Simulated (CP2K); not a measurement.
**C2H4BF2NO (SMILES FB1NCOC1F), run twice**

Aim: the energy of C2H4BF2NO at PM6.

The results are computed with CP2K 2026.2.

2 further runs of the same task are left out: 2 set aside as unsound or not needed.

## Step 1: The structure to begin with

C2H4BF2NO has 11 atoms, charge 0, and is taken as a singlet. SMILES: `FB1NCOC1F`. Geometry: a rough force-field guess. This is one conformer, not always the lowest.

Bond lengths: F1–B2 1.386 Å, B2–N3 1.487 Å, N3–C4 1.566 Å, C4–O5 1.407 Å, B2–C6 1.567 Å, O5–C6 1.413 Å, C6–F7 1.396 Å, N3–H8 1.044 Å, C4–H9 1.095 Å, C4–H10 1.056 Å, C6–H11 1.100 Å. Some angles: F1–B2–N3 117.3°, F1–B2–C6 120.3°, N3–B2–C6 108.0°, B2–N3–C4 102.8°, N3–C4–O5 107.0°, C4–O5–C6 111.2°, B2–C6–O5 104.6°, B2–C6–F7 109.8°, O5–C6–F7 109.3°, B2–N3–H8 108.4°.

## Step 2: First attempt

Input file qs.inp:

```
&GLOBAL
  PROJECT qs
  RUN_TYPE ENERGY
  PRINT_LEVEL MEDIUM
&END GLOBAL

&FORCE_EVAL
  METHOD QUICKSTEP
  &DFT
    # Quickstep
    &QS
      METHOD PM6
      EPS_DEFAULT 1.0E-10
      &SE
        &COULOMB
          CUTOFF [angstrom] 50
          RC_RANGE [angstrom] 0
        &END COULOMB
        &EXCHANGE
          CUTOFF [angstrom] 50
          RC_RANGE [angstrom] 0
        &END EXCHANGE
      &END SE
    &END QS
    # cluster boundary conditions
    &POISSON
      PERIODIC NONE
      POISSON_SOLVER ANALYTIC
    &END POISSON
    # self-consistent field
    &SCF
      SCF_GUESS ATOMIC
      EPS_SCF 1.0E-06
      MAX_SCF 40
      &OT
        MINIMIZER DIIS
        PRECONDITIONER FULL_SINGLE_INVERSE
      &END OT
      &OUTER_SCF
        EPS_SCF 1.0E-06
        MAX_SCF 5
      &END OUTER_SCF
    &END SCF
    # extra output
    &PRINT
      &MOMENTS
        PERIODIC F
        REFERENCE COM
        MAX_MOMENT 1
      &END MOMENTS
      &MO_CUBES
        NLUMO 5
        NHOMO -1
        WRITE_CUBE F
      &END MO_CUBES
      &HIRSHFELD OFF
      &END HIRSHFELD
    &END PRINT
  &END DFT
  # atoms, cell and kinds
  &SUBSYS
    # vacuum box
    &CELL
      ABC [Ang] 12.2 11.8 11.7
      PERIODIC NONE
    &END CELL
    &COORD
      UNIT bohr
      F     -4.6715920    -0.2088147    -0.3000885
      B     -2.1437053    -0.4926516     0.3273006
      N     -0.5106040    -1.8695061    -1.4979859
      C      2.1059108    -0.5247769    -1.1824016
      O      1.6317785     1.8477742    -0.0788016
      C     -0.6022557     1.8033656     1.3842244
      F      0.0207870     1.3760986     3.9117331
      H     -0.1715871    -3.6789188    -0.7883937
      H      3.3089104    -1.6408492     0.0795575
      H      2.8408253    -0.2876163    -3.0226169
      H     -1.6852578     3.5679919     1.2062122
    &END COORD
    &TOPOLOGY
      &CENTER_COORDINATES
      &END CENTER_COORDINATES
    &END TOPOLOGY
  &END SUBSYS
&END FORCE_EVAL
```

Started as:

```
$ OMP_NUM_THREADS=1 cp2k.psmp -i qs.inp > qs.out 2>&1
```

The log of the run:

```text
*******************************************************************************
 *   ___                                                                       *
 *  /   \                                                                      *
 * [ABORT]                                                                     *
 *  \___/                            Unknown unit: Ang                         *
 *    |                                                                        *
 *  O/|                                                                        *
 * /| |                                                                        *
 * / \                                                   common/cp_units.F:384 *
 *******************************************************************************

 ===== Routine Calling Stack =====

            6 val_create_parsing
            5 section_vals_parse
            4 section_vals_parse
            3 section_vals_parse
            2 section_vals_parse
            1 read_input

Program received signal SIGABRT: Process abort signal.

Backtrace for this error:
#0  0x5b2e0a0cf957 in ???
#1  0x5b2e2a984cac in __pthread_kill_implementation
#2  0x5b2e2a92bfb7 in raise
#3  0x5b2e2a915d37 in abort
#4  0x5b2e0a7a2d83 in ???
#5  0x5b2e0a7a4297 in ???
#6  0x5b2e0a7a4497 in ???
#7  0x5b2e0a7d9b03 in ???
#8  0x5b2e0a9109a7 in ???
#9  0x5b2e0a911aab in ???
#10  0x5b2e0a91367b in ???
#11  0x5b2e0a9138f7 in ???
#12  0x5b2e0a9138f7 in ???
#13  0x5b2e0a9138f7 in ???
#14  0x5b2e0a1e9807 in ???
#15  0x5b2e0aa54e8b in ???
#16  0x5b2e0aa59d0b in ???
#17  0x5b2e0a170db3 in ???
#18  0x5b2e0a16ef13 in ???
#19  0x5b2e2a916573 in __libc_start_call_main
#20  0x5b2e2a916657 in __libc_start_main_impl
#21  0x5b2e0a16f06f in ???
#22  0xffffffffffffffff in ???
```

Wall time 0.16 s (1 thread of Arm Neoverse V2, shared host).

## Step 3: Reading the log

The input was rejected.

The log says `\___/                            Unknown unit: Ang`. Cause: the input holds a word that the program doesn't know.

## Step 4: Second attempt

Input file job.inp:

```
&FORCE_EVAL
  METHOD QUICKSTEP
  &DFT
    CHARGE 0
    MULTIPLICITY 1
    # Quickstep
    &QS
      METHOD PM6
      EPS_DEFAULT 1.0E-10
      &SE
        &COULOMB
          CUTOFF [angstrom] 50
          RC_RANGE [angstrom] 0
        &END COULOMB
        &EXCHANGE
          CUTOFF [angstrom] 50
          RC_RANGE [angstrom] 0
        &END EXCHANGE
      &END SE
    &END QS
    # cluster boundary conditions
    &POISSON
      PERIODIC NONE
      POISSON_SOLVER ANALYTIC
    &END POISSON
    &SCF
      SCF_GUESS ATOMIC
      EPS_SCF 1.0E-06
      MAX_SCF 40
      &OT ON
        MINIMIZER DIIS
        PRECONDITIONER FULL_SINGLE_INVERSE
      &END OT
      &OUTER_SCF
        EPS_SCF 1.0E-06
        MAX_SCF 5
      &END OUTER_SCF
    &END SCF
    # extra output
    &PRINT
      &MOMENTS
        PERIODIC F
        REFERENCE COM
        MAX_MOMENT 1
      &END MOMENTS
      &MO_CUBES
        NLUMO 5
        NHOMO -1
        WRITE_CUBE F
      &END MO_CUBES
      &HIRSHFELD OFF
      &END HIRSHFELD
    &END PRINT
  &END DFT
  # structure
  &SUBSYS
    # box in angstrom
    &CELL
      ABC [angstrom] 12.2 11.8 11.7
      PERIODIC NONE
    &END CELL
    &COORD
      UNIT bohr
      F     -4.6715920    -0.2088147    -0.3000885
      B     -2.1437053    -0.4926516     0.3273006
      N     -0.5106040    -1.8695061    -1.4979859
      C      2.1059108    -0.5247769    -1.1824016
      O      1.6317785     1.8477742    -0.0788016
      C     -0.6022557     1.8033656     1.3842244
      F      0.0207870     1.3760986     3.9117331
      H     -0.1715871    -3.6789188    -0.7883937
      H      3.3089104    -1.6408492     0.0795575
      H      2.8408253    -0.2876163    -3.0226169
      H     -1.6852578     3.5679919     1.2062122
    &END COORD
    &TOPOLOGY
      &CENTER_COORDINATES
      &END CENTER_COORDINATES
    &END TOPOLOGY
  &END SUBSYS
&END FORCE_EVAL

&GLOBAL
  PROJECT_NAME job
  RUN_TYPE ENERGY
  PRINT_LEVEL MEDIUM
&END GLOBAL
```

Started as:

```
$ OMP_NUM_THREADS=1 cp2k.psmp job.inp > job.out
```

The log of the run:

```text
CP2K| version string:                                       CP2K version 2026.2
[...]
 GLOBAL| Method name                                                        CP2K
[...]
 GLOBAL| Run type                                                         ENERGY
[...]
                             - Atoms:                                         11
[...]
                             - Spherical basis functions:                     32
[...]
 Number of electrons:                                                         40
[...]
     1 OT DIIS     0.80E-01    0.0     0.28305531       -57.9788395732 -5.80E+01
[...]
    11 OT DIIS     0.80E-01    0.0     0.00000074       -65.0316266013 -2.34E-10
  *** SCF run converged in    11 steps ***
  Core-core repulsion energy [eV]:                           3859.52437687455313
  Core Hamiltonian energy [eV]:                             -2931.39031136580161
  Two-electron integral energy [eV]:                        -5395.46923954795784
  Electronic energy [eV]:                                   -5629.12493113978053
  Total energy [eV]:                                        -1769.60055426522740
  Atomic reference energy [eV]:                              1762.18558447096552
  Heat of formation [kcal/mol]:                              -170.99327916042614
[...]
 SE_DIPOLE| Moment [Debye]         -1.18822468       2.11901389      -0.35180624
 SE_DIPOLE| Derivative [a.u.]       0.00000000       0.00000000       0.00000000
 *** WARNING in qs_scf_post_se.F:140 :: Printing of MO cube files not ***
 *** implemented for Semi-Empirical method.                           ***
 ENERGY| Total FORCE_EVAL ( QS ) energy [hartree]            -65.031626601337322
[...]
```

It took 0.56 s on 1 thread of Arm Neoverse V2, shared host.

## Step 5: Summary of results

At PM6:

| quantity | value |
| --- | --- |
| total energy | -65.03163 Eh |
| dipole moment | 2.45 D |
| heat of formation | -171.0 kcal/mol |
